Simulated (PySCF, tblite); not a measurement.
# C₄H₁₂BN₃O: geometry, infrared bands and NMR shifts

What infrared bands and NMR shifts should C₄H₁₂BN₃O (`CCNB(N)NC(C)=O`) show?

Programs: tblite 0.8.0 and PySCF 2.14.0, with density-fitted response routines of our own. Each step states its level of theory. These are calculated values for one molecule in the gas phase, unless marked as measured. Atoms count from 0, in the outputs and in this text.

## 1. The molecule as given

21 atoms, charge 0, multiplicity 1; geometry from: force field or distance geometry start.

Bonds of the start (Å): C0–C1 1.50, C1–N2 1.46, N2–B3 1.51, B3–N4 1.56, B3–N5 1.51, N5–C6 1.44, C6–C7 1.48, C6–O8 1.28, C0–H9 1.12, C0–H10 1.11, C0–H11 1.10, C1–H12 1.13, C1–H13 1.11, N2–H14 1.05, N4–H15 1.06, N4–H16 1.05, N5–H17 1.04, C7–H18 1.10, C7–H19 1.13, C7–H20 1.12.

## 2. Optimising the geometry with GFN2-xTB

Job settings and geometry (Å):

```
{"job": {"kind": "relax", "xc": "GFN2-xTB", "basis": "xTB"}, "charge": 0, "multiplicity": 1}
C     -3.608400     0.393100    -0.185900
C     -2.238900     0.397900     0.427800
N     -1.394500    -0.447600    -0.414100
B      0.021800    -0.524400     0.090700
N      0.188100    -1.195200     1.485400
N      1.192100     0.129200    -0.593900
C      2.480600    -0.046900     0.022900
C      3.730800     0.537000    -0.520100
O      2.606100    -0.734400     1.095800
H     -3.458100     0.302700    -1.287400
H     -4.099900    -0.547500     0.152100
H     -4.187000     1.294400     0.067400
H     -2.286800     0.020000     1.487500
H     -1.846500     1.431100     0.492800
H     -1.771800    -1.422400    -0.475700
H      1.078900    -1.770600     1.483800
H      0.364500    -0.399900     2.147200
H      1.111900     0.686100    -1.468000
H      3.524600     1.506500    -0.993500
H      4.435000     0.638900     0.352000
H      4.148700    -0.231000    -1.212700
```

On the command line:

```sh
OMP_NUM_THREADS=1 python probes_run.py task.json out
```

One launch serves the whole session: the jobs run in the order shown.

Standard output:

```text
step      E/eV     max force
  0    -782.37160    4.301
  1    -782.75674    3.916
  2    -782.99041    1.310
  3    -783.11448    0.784
  4    -783.16564    0.769
  5    -783.22104    0.499
  6    -783.26481    0.576
  7    -783.31064    0.532
  8    -783.34067    0.457
  9    -783.37577    0.485
 10    -783.42250    0.537
 11    -783.48162    0.712
 12    -783.54103    0.553
 13    -783.59295    0.482
 14    -783.64443    0.557
 15    -783.70671    0.672
 16    -783.76959    0.694
 17    -783.81827    0.880
 18    -783.84154    1.464
 19    -783.90257    0.859
 20    -783.96418    0.724
 21    -784.06066    0.956
 22    -784.12784    0.869
 23    -784.17495    0.590
 24    -784.21893    0.987
 25    -784.25175    1.211
 26    -784.28437    0.352
 27    -784.30199    0.379
 28    -784.31956    0.496
 29    -784.33477    0.382
 30    -784.34723    0.341
 31    -784.35361    0.228
 32    -784.35805    0.237
 33    -784.36352    0.212
 34    -784.37057    0.213
 35    -784.37647    0.238
 36    -784.38346    0.292
 37    -784.39637    0.445
 38    -784.41500    0.699
 39    -784.44447    0.576
 40    -784.45368    1.679
 41    -784.49016    1.199
 42    -784.52901    0.414
 43    -784.55183    0.643
 44    -784.57750    0.647
 45    -784.59082    0.424
 46    -784.60405    0.242
 47    -784.60817    0.444
 48    -784.61384    0.248
 49    -784.61813    0.191
 50    -784.62574    0.131
 51    -784.62888    0.125
 52    -784.63406    0.144
 53    -784.63779    0.144
 54    -784.64206    0.136
 55    -784.64591    0.120
 56    -784.64950    0.121
 57    -784.65293    0.182
 58    -784.65737    0.219
 59    -784.66357    0.227
 60    -784.67194    0.209
 61    -784.68240    0.261
 62    -784.69467    0.302
 63    -784.70752    0.251
 64    -784.71919    0.196
 65    -784.72760    0.164
 66    -784.73210    0.159
 67    -784.73278    0.282
 68    -784.73875    0.173
 69    -784.74153    0.108
 70    -784.74491    0.121
 71    -784.74698    0.134
 72    -784.75051    0.127
 73    -784.75438    0.146
 74    -784.75964    0.157
 75    -784.76316    0.152
 76    -784.76639    0.115
 77    -784.76998    0.130
 78    -784.77354    0.122
 79    -784.77667    0.161
 80    -784.77938    0.134
 81    -784.78290    0.137
 82    -784.78682    0.119
 83    -784.79077    0.213
 84    -784.79427    0.214
 85    -784.79844    0.182
 86    -784.80386    0.147
 87    -784.80998    0.191
 88    -784.81450    0.243
 89    -784.81904    0.200
 90    -784.82271    0.163
 91    -784.82572    0.146
 92    -784.82846    0.147
 93    -784.83164    0.141
 94    -784.83392    0.113
 95    -784.83683    0.113
 96    -784.83898    0.108
 97    -784.84019    0.073
 98    -784.84121    0.095
 99    -784.84229    0.086
100    -784.84358    0.090
101    -784.84479    0.057
102    -784.84546    0.051
103    -784.84598    0.041
104    -784.84627    0.034
105    -784.84650    0.032
106    -784.84673    0.038
107    -784.84700    0.032
108    -784.84722    0.034
109    -784.84737    0.037
110    -784.84758    0.043
111    -784.84791    0.046
112    -784.84833    0.056
113    -784.84870    0.048
114    -784.84902    0.040
115    -784.84938    0.041
116    -784.84993    0.044
117    -784.85065    0.051
118    -784.85133    0.057
119    -784.85192    0.058
120    -784.85244    0.047
121    -784.85288    0.045
122    -784.85318    0.040
123    -784.85339    0.037
124    -784.85356    0.032
125    -784.85374    0.031
126    -784.85401    0.038
127    -784.85420    0.030
128    -784.85430    0.018
129    -784.85435    0.019
130    -784.85440    0.016
131    -784.85446    0.016
132    -784.85452    0.015
133    -784.85457    0.014
134    -784.85464    0.014
135    -784.85472    0.021
136    -784.85479    0.013
137    -784.85483    0.011
138    -784.85487    0.011
139    -784.85490    0.011
140    -784.85495    0.016
141    -784.85502    0.019
142    -784.85512    0.027
143    -784.85526    0.030
144    -784.85541    0.026
145    -784.85554    0.023
146    -784.85566    0.025
147    -784.85580    0.029
148    -784.85597    0.032
149    -784.85616    0.030
150    -784.85637    0.028
151    -784.85659    0.035
152    -784.85683    0.032
153    -784.85703    0.030
154    -784.85714    0.036
155    -784.85720    0.032
156    -784.85731    0.023
157    -784.85740    0.019
158    -784.85755    0.024
159    -784.85766    0.026
160    -784.85781    0.031
161    -784.85793    0.031
162    -784.85808    0.030
163    -784.85820    0.029
164    -784.85838    0.030
165    -784.85857    0.030
166    -784.85876    0.029
167    -784.85892    0.029
168    -784.85906    0.030
169    -784.85921    0.021
170    -784.85930    0.042
171    -784.85938    0.034
172    -784.85948    0.023
173    -784.85956    0.017
174    -784.85962    0.023
175    -784.85970    0.018
176    -784.85980    0.021
177    -784.85990    0.018
178    -784.85998    0.016
179    -784.86001    0.019
180    -784.86007    0.023
181    -784.86012    0.022
182    -784.86020    0.019
183    -784.86033    0.025
184    -784.86047    0.026
185    -784.86073    0.027
186    -784.86101    0.030
187    -784.86123    0.032
188    -784.86120    0.099
189    -784.86155    0.027
190    -784.86170    0.027
191    -784.86195    0.028
192    -784.86223    0.030
193    -784.86245    0.027
194    -784.86268    0.032
195    -784.86252    0.073
196    -784.86293    0.031
197    -784.86302    0.029
198    -784.86317    0.017
199    -784.86326    0.022
200    -784.86333    0.016
201    -784.86340    0.023
202    -784.86347    0.026
203    -784.86352    0.018
204    -784.86355    0.013
205    -784.86359    0.013
206    -784.86363    0.013
207    -784.86368    0.018
208    -784.86378    0.021
209    -784.86391    0.032
210    -784.86408    0.029
211    -784.86429    0.032
212    -784.86449    0.027
213    -784.86465    0.026
214    -784.86477    0.024
215    -784.86483    0.033
216    -784.86492    0.026
217    -784.86500    0.019
218    -784.86512    0.022
219    -784.86515    0.020
220    -784.86521    0.013
221    -784.86526    0.013
222    -784.86531    0.011
223    -784.86536    0.014
224    -784.86541    0.019
225    -784.86549    0.023
226    -784.86559    0.027
227    -784.86572    0.028
228    -784.86586    0.028
229    -784.86603    0.032
230    -784.86623    0.030
231    -784.86642    0.032
232    -784.86648    0.045
233    -784.86673    0.027
234    -784.86684    0.023
235    -784.86692    0.019
236    -784.86697    0.013
237    -784.86701    0.011
238    -784.86705    0.012
239    -784.86708    0.012
240    -784.86711    0.011
241    -784.86713    0.009
```

The steps of the relaxation: (not every step is listed)

| step | energy from step 0 (eV) | largest force (eV/Å) |
| --- | --- | --- |
| 0 | 0.0000 | 4.3014 |
| 1 | -0.3851 | 3.9160 |
| 2 | -0.6188 | 1.3105 |
| 3 | -0.7429 | 0.7836 |
| 4 | -0.7940 | 0.7685 |
| 5 | -0.8494 | 0.4993 |
| 6 | -0.8932 | 0.5763 |
| 7 | -0.9390 | 0.5321 |
| 8 | -0.9691 | 0.4569 |
| 30 | -1.9756 | 0.3405 |
| 52 | -2.2625 | 0.1439 |
| 74 | -2.3880 | 0.1570 |
| 96 | -2.4674 | 0.1082 |
| 118 | -2.4797 | 0.0574 |
| 140 | -2.4834 | 0.0159 |
| 162 | -2.4865 | 0.0297 |
| 184 | -2.4889 | 0.0261 |
| 206 | -2.4920 | 0.0135 |
| 228 | -2.4943 | 0.0279 |
| 236 | -2.4954 | 0.0130 |
| 237 | -2.4954 | 0.0114 |
| 238 | -2.4955 | 0.0121 |
| 239 | -2.4955 | 0.0118 |
| 240 | -2.4955 | 0.0112 |
| 241 | -2.4955 | 0.0091 |

Distances of close pairs at the start and the end, largest changes first:

| bond | before (Å) | after (Å) | change (Å) |
| --- | --- | --- | --- |
| B3–N4 | 1.557 | 1.393 | -0.164 |
| N2–B3 | 1.506 | 1.413 | -0.093 |
| N5–C6 | 1.439 | 1.355 | -0.085 |
| C6–O8 | 1.280 | 1.216 | -0.065 |
| N4–H15 | 1.060 | 1.006 | -0.054 |
| N4–H16 | 1.050 | 1.002 | -0.048 |
| C7–H19 | 1.126 | 1.086 | -0.040 |
| N2–H14 | 1.047 | 1.007 | -0.040 |

The end geometry stands in the next job.

## 3. Infrared spectrum with GFN2-xTB

Job settings and geometry (Å):

```
{"job": {"kind": "ir", "xc": "GFN2-xTB", "basis": "xTB"}, "charge": 0, "multiplicity": 1}
C     -3.277481    -0.308679    -0.240059
C     -2.413710     0.675207     0.553747
N     -1.060813     0.747258     0.055569
B      0.059269     0.024392     0.524082
N      0.050186    -0.818688     1.632718
N      1.314527     0.213169    -0.215450
C      2.524347    -0.333174     0.053993
C      3.624795     0.102898    -0.899927
O      2.735090    -1.102455     0.971218
H     -3.370353     0.016118    -1.274330
H     -2.817864    -1.293876    -0.228233
H     -4.272305    -0.376625     0.192668
H     -2.376096     0.365205     1.599699
H     -2.869961     1.672096     0.515776
H     -0.993934     1.247582    -0.816261
H      0.906067    -1.266044     1.915917
H     -0.744083    -1.015472     2.210698
H      1.295976     0.835243    -1.009782
H      3.784940     1.175687    -0.810541
H      4.545366    -0.416252    -0.650800
H      3.347119    -0.126645    -1.926471
```

Standard output:

```text
mode    cm-1     km/mol
  1      36.1      1.57
  2      51.6      0.14
  3      72.6      3.88
  4      96.6      0.20
  5     126.0      0.32
  6     145.8      4.10
  7     207.3      1.93
  8     273.7      5.05
  9     301.6      1.70
 10     337.0      2.18
 11     393.8    113.52
 12     418.3      7.53
 13     479.4     23.56
 14     490.7     10.61
 15     500.0     24.85
 16     555.2      4.56
 17     593.2    177.06
 18     616.3     10.82
 19     638.5    124.58
 20     801.8     13.28
 21     839.4      0.51
 22     851.9     11.44
 23     923.3     43.76
 24     971.2      3.57
 25     999.9     34.25
 26    1009.7      2.49
 27    1070.0     12.48
 28    1100.8      4.27
 29    1126.7      2.00
 30    1211.8    177.09
 31    1235.3     17.74
 32    1253.0     49.41
 33    1327.3     12.05
 34    1367.5     35.21
 35    1371.8    386.78
 36    1400.1     29.19
 37    1406.8    119.74
 38    1446.0    424.50
 39    1462.1      6.22
 40    1474.8      7.83
 41    1483.5     21.08
 42    1491.9      2.90
 43    1502.0      1.11
 44    1518.8    350.49
 45    1737.1    507.33
 46    2905.3     74.37
 47    2978.4     30.36
 48    3021.7     20.85
 49    3025.7     14.98
 50    3031.1     46.19
 51    3039.4     40.51
 52    3044.2     29.30
 53    3066.2     11.75
 54    3448.6      0.22
 55    3465.9      8.54
 56    3483.2     52.45
 57    3568.1      1.18
```

The strongest bands and the atoms that carry them (share of the mass-weighted mode):

| cm⁻¹ | km/mol | atoms |
| --- | --- | --- |
| 593 | 177.1 | H15 38 %, C6 22 % |
| 638 | 124.6 | H17 79 % |
| 1212 | 177.1 | H17 43 %, C6 11 % |
| 1372 | 386.8 | B3 20 %, N5 16 %, H14 12 %, C6 12 % |
| 1407 | 119.7 | H14 22 %, H17 19 %, N5 17 %, C6 13 % |
| 1446 | 424.5 | N2 24 %, B3 24 %, H15 15 %, H14 11 % |
| 1519 | 350.5 | B3 25 %, H15 24 %, H16 23 %, N4 22 % |
| 1737 | 507.3 | C6 65 %, O8 32 % |

## 4. Nuclear shieldings: PBE0/pcSseg-1

The job, as its differences from that of step 3:

```diff
@@ -1,2 +1,2 @@
-{"job": {"kind": "ir", "xc": "GFN2-xTB", "basis": "xTB"}, "charge": 0, "multiplicity": 1}
+{"job": {"kind": "nmr", "xc": "PBE0", "basis": "pcSseg-1"}, "charge": 0, "multiplicity": 1}
 C     -3.277481    -0.308679    -0.240059
```

Method: GIAO PBE0/pcSseg-1 NMR shielding, non-relativistic, gas phase.

Standard output:

```text
coarse grid: 17144 points
cycle   1  E = -423.3486437178  dE =  1.265e+00  |g| = 9.469e-01  |ddm| = 3.889e+00
cycle   2  E = -422.9496823469  dE =  3.990e-01  |g| = 1.720e+00  |ddm| = 2.357e+00
cycle   3  E = -423.5158755086  dE = -5.662e-01  |g| = 2.980e-01  |ddm| = 1.830e+00
cycle   4  E = -423.5340679609  dE = -1.819e-02  |g| = 6.595e-02  |ddm| = 2.557e-01
cycle   5  E = -423.5348015053  dE = -7.335e-04  |g| = 2.262e-02  |ddm| = 5.089e-02
cycle   6  E = -423.5349139067  dE = -1.124e-04  |g| = 4.773e-03  |ddm| = 1.792e-02
cycle   7  E = -423.5349184808  dE = -4.574e-06  |g| = 1.417e-03  |ddm| = 4.199e-03
final grid: 164688 points
cycle   8  E = -423.5888622086  dE = -3.232e-05  |g| = 1.498e-02  |ddm| = 2.920e-02
cycle   9  E = -423.5887823136  dE =  7.990e-05  |g| = 2.547e-02  |ddm| = 2.745e-02
cycle  10  E = -423.5889055098  dE = -1.232e-04  |g| = 3.696e-03  |ddm| = 1.944e-02
cycle  11  E = -423.5889082098  dE = -2.700e-06  |g| = 2.747e-04  |ddm| = 2.760e-03
cycle  12  E = -423.5889082215  dE = -1.175e-08  |g| = 1.584e-04  |ddm| = 3.015e-04
cycle  13  E = -423.5889082268  dE = -5.254e-09  |g| = 3.152e-05  |ddm| = 1.174e-04
cycle  14  E = -423.5889082269  dE = -1.870e-10  |g| = 9.807e-06  |ddm| = 2.810e-05
converged SCF energy = -423.5889082269

GIAO shielding tensors (ppm)
atom      isotropic    diamagn.    paramagn.     s11        s22        s33       span
  0 C      164.615     247.599     -82.984    144.851    162.616    186.378     41.527
  1 C      147.002     241.884     -94.882    121.780    150.860    168.366     46.586
  2 N      191.470     327.350    -135.880    163.013    190.407    220.990     57.977
  3 B       81.386     199.137    -117.752     51.147     89.088    103.921     52.773
  4 N      214.634     321.132    -106.498    174.132    228.795    240.975     66.843
  5 N      123.828     332.543    -208.715      5.516    161.900    204.067    198.551
  6 C       11.421     244.352    -232.931    -77.686     19.165     92.784    170.469
  7 C      159.648     251.002     -91.354    128.474    155.858    194.613     66.139
  8 O     -105.910     402.890    -508.801   -425.245   -207.878    315.392    740.637
  9 H       30.749      29.989       0.761     27.228     28.952     36.068      8.840
 10 H       30.502      31.133      -0.631     26.563     30.204     34.739      8.176
 11 H       30.767      27.294       3.473     26.523     27.591     38.189     11.666
 12 H       28.850      31.440      -2.590     24.060     29.796     32.696      8.636
 13 H       28.746      28.951      -0.205     22.833     28.234     35.170     12.338
 14 H       30.438      38.360      -7.922     22.547     31.762     37.006     14.459
 15 H       26.365      34.408      -8.043     16.289     25.746     37.058     20.769
 16 H       29.738      34.087      -4.349     22.850     28.680     37.683     14.832
 17 H       27.160      39.096     -11.936     21.916     27.546     32.019     10.103
 18 H       29.655      28.468       1.187     26.152     29.089     33.724      7.572
 19 H       30.005      26.422       3.583     26.136     28.287     35.593      9.457
 20 H       29.774      29.529       0.245     26.100     29.488     33.734      7.635
```

Wall time 84 s (1 thread of Arm Neoverse N1, shared host); peak memory 1 GiB.

The references, computed at this level on geometries of the same kind, shield at (ppm): 1H TMS 31.72, 13C TMS 186.9, 15N NH3 267.7, 17O H2O 336.1, 11B BF3·OEt2 100.1. Their shielding less the atom's gives the shift. The references are single molecules in the gas phase, so shifts against H2O, NH3, PH3, H3PO4 or CFCl3 are not on the usual liquid scales and can be off by tens of ppm. Atoms listed in one row are averaged.

| atoms | environment | σ (ppm) | δ (ppm) | δ scaled to CDCl3 |
| --- | --- | --- | --- | --- |
| C6 | amide carbonyl carbon | 11.4 | 175.5 | 169.4 |
| C1 | sp3 CH2 bonded to N | 147.0 | 39.9 | 37.0 |
| C7 | methyl carbon α to a carbonyl | 159.6 | 27.3 | 24.7 |
| C0 | methyl carbon | 164.6 | 22.3 | 19.9 |
| H17 | hydrogen on an amide-type nitrogen | 27.16 | 4.56 | – |
| H15, H16 | hydrogen on a nitrogen bonded to B | 28.05 | 3.67 | – |
| H12, H13 | hydrogen on an sp3 CH2 bonded to N | 28.80 | 2.92 | 2.86 |
| H18, H19, H20 | hydrogen on a methyl carbon α to a carbonyl | 29.81 | 1.91 | 1.90 |
| H14 | hydrogen on a nitrogen bonded to C, B | 30.44 | 1.28 | – |
| H9, H10, H11 | hydrogen on a methyl carbon | 30.67 | 1.04 | 1.09 |
| N5 | amide-type nitrogen | 123.8 | 143.9 | – |
| N2 | nitrogen bonded to C, B, H | 191.5 | 76.3 | – |
| N4 | nitrogen bonded to B, 2 H | 214.6 | 53.1 | – |
| B3 | boron bonded to 3 N | 81.4 | 18.7 | – |
| O8 | amide-type carbonyl oxygen | -105.9 | 442.0 | – |

The scaled column applies a straight-line fit of computed shieldings to shifts measured in CDCl3 (root-mean-square error 0.16 ppm for H, 1.9 ppm for C).

Charges from the same density, by scheme (e):

| atoms | Mulliken | IAO | Hirshfeld | ESP fit |
| --- | --- | --- | --- | --- |
| C0 | -0.28 | -0.43 | -0.13 | -0.41 |
| C1 | -0.06 | -0.13 | -0.01 | 0.43 |
| N2 | -0.55 | -0.44 | -0.20 | -0.96 |
| B3 | 0.57 | 0.33 | 0.19 | 0.91 |
| N4 | -0.49 | -0.61 | -0.27 | -1.13 |
| N5 | -0.51 | -0.42 | -0.17 | -0.90 |
| C6 | 0.35 | 0.45 | 0.19 | 0.94 |
| C7 | -0.28 | -0.48 | -0.13 | -0.66 |
| O8 | -0.45 | -0.50 | -0.27 | -0.63 |

Mayer bond orders: C0–C1 1.05, C1–N2 0.97, N2–B3 1.13, B3–N4 1.27, B3–N5 0.93, N5–C6 1.17, C6–C7 0.99, C6–O8 1.90.

The fields below are evaluated on a grid from the run's orbitals.

Frontier orbitals at PBE0/pcSseg-1, with the share of their density that lies nearest to each atom:

| orbital | energy (eV) | lies on |
| --- | --- | --- |
| HOMO | -6.51 | N2 45 %; N4 25 % |
| LUMO | 0.68 | C6 39 %; O8 23 %; B3 8 % |

ELF in a plane through or near 8 of the atoms.

Ten even steps from ' ' (0.00) to '@' (0.99):
```
                                                        
                                                        
                                                        
                        ++..  ==++..                    
              ..::--  ..@@**--%%@@**                    
            --**##%%--..@@%%**@@@@**                    
            ==%%%%%%**  %%--**%%%%..  ..                
        ..    ++####==  ::%%%%++    **--                
      ::%%**  ::**++--..::==++::  ..**--  ..==::        
      ##@@@@**##**..%%++@@::::##==--++**--**@@%%        
      **@@@@++++@@++####%%--++%%##****@@**##@@%%        
      ..==++----==  ##%%**..--####++++##====**==        
        ..--****--  @@@@##  ::%%##....::::....          
          ..::--..  %%@@**  ++@@##..  ..::              
              ..    --##..  ==@@++      ..              
                                                        
                                                        
                                                        
                                                        
                                                        
```
The map spans 14.4 Å across and 9.8 Å up, centred on the molecule. Atoms in the plane (x, y in Å): B3 (0.0, 0.4), N4 (0.1, 1.7), N5 (-1.3, -0.3), C6 (-2.5, 0.4), C7 (-3.7, -0.6), H15 (-0.7, 2.3), H16 (1.0, 2.3), H17 (-1.4, -1.3).

On the surface of density 0.002 e/bohr³ the electrostatic potential runs from -1.93 V near O8 to 1.87 V near H17.

## 5. What came out

| quantity | value |
| --- | --- |
| strongest single infrared mode (GFN2-xTB) | 1737 cm⁻¹, 507 km/mol |
| zero-point energy (GFN2-xTB) | 109.8 kcal/mol |
| 13C shifts against TMS (PBE0/pcSseg-1) | 175.5, 39.9, 27.3, 22.3 ppm |
| 1H shifts against TMS (PBE0/pcSseg-1, means over atoms taken as alike) | 4.56, 3.67, 2.92, 1.91, 1.28, 1.04 ppm |
| 15N shifts against NH3 (PBE0/pcSseg-1) | 143.9, 76.3, 53.1 ppm |
| 11B shifts against BF3·OEt2 (PBE0/pcSseg-1) | 18.7 ppm |
| 17O shifts against H2O (PBE0/pcSseg-1) | 442.0 ppm |
| surface potential, least and greatest | -1.93 V and 1.87 V |

Relaxing lowered the energy by 2.496 eV in 241 steps; the close pair that moved most is B3–N4, from 1.557 to 1.393 Å. No mode is imaginary among the 57: a minimum at this level. The strongest single mode, at 1737 cm⁻¹, moves mainly C6. Unscaled tight-binding wavenumbers are off by several per cent, some by more. Its intensities can rank the bands wrongly. At PBE0/pcSseg-1: The widest tensor belongs to O8: span 741 ppm, with a paramagnetic part of -509 ppm.
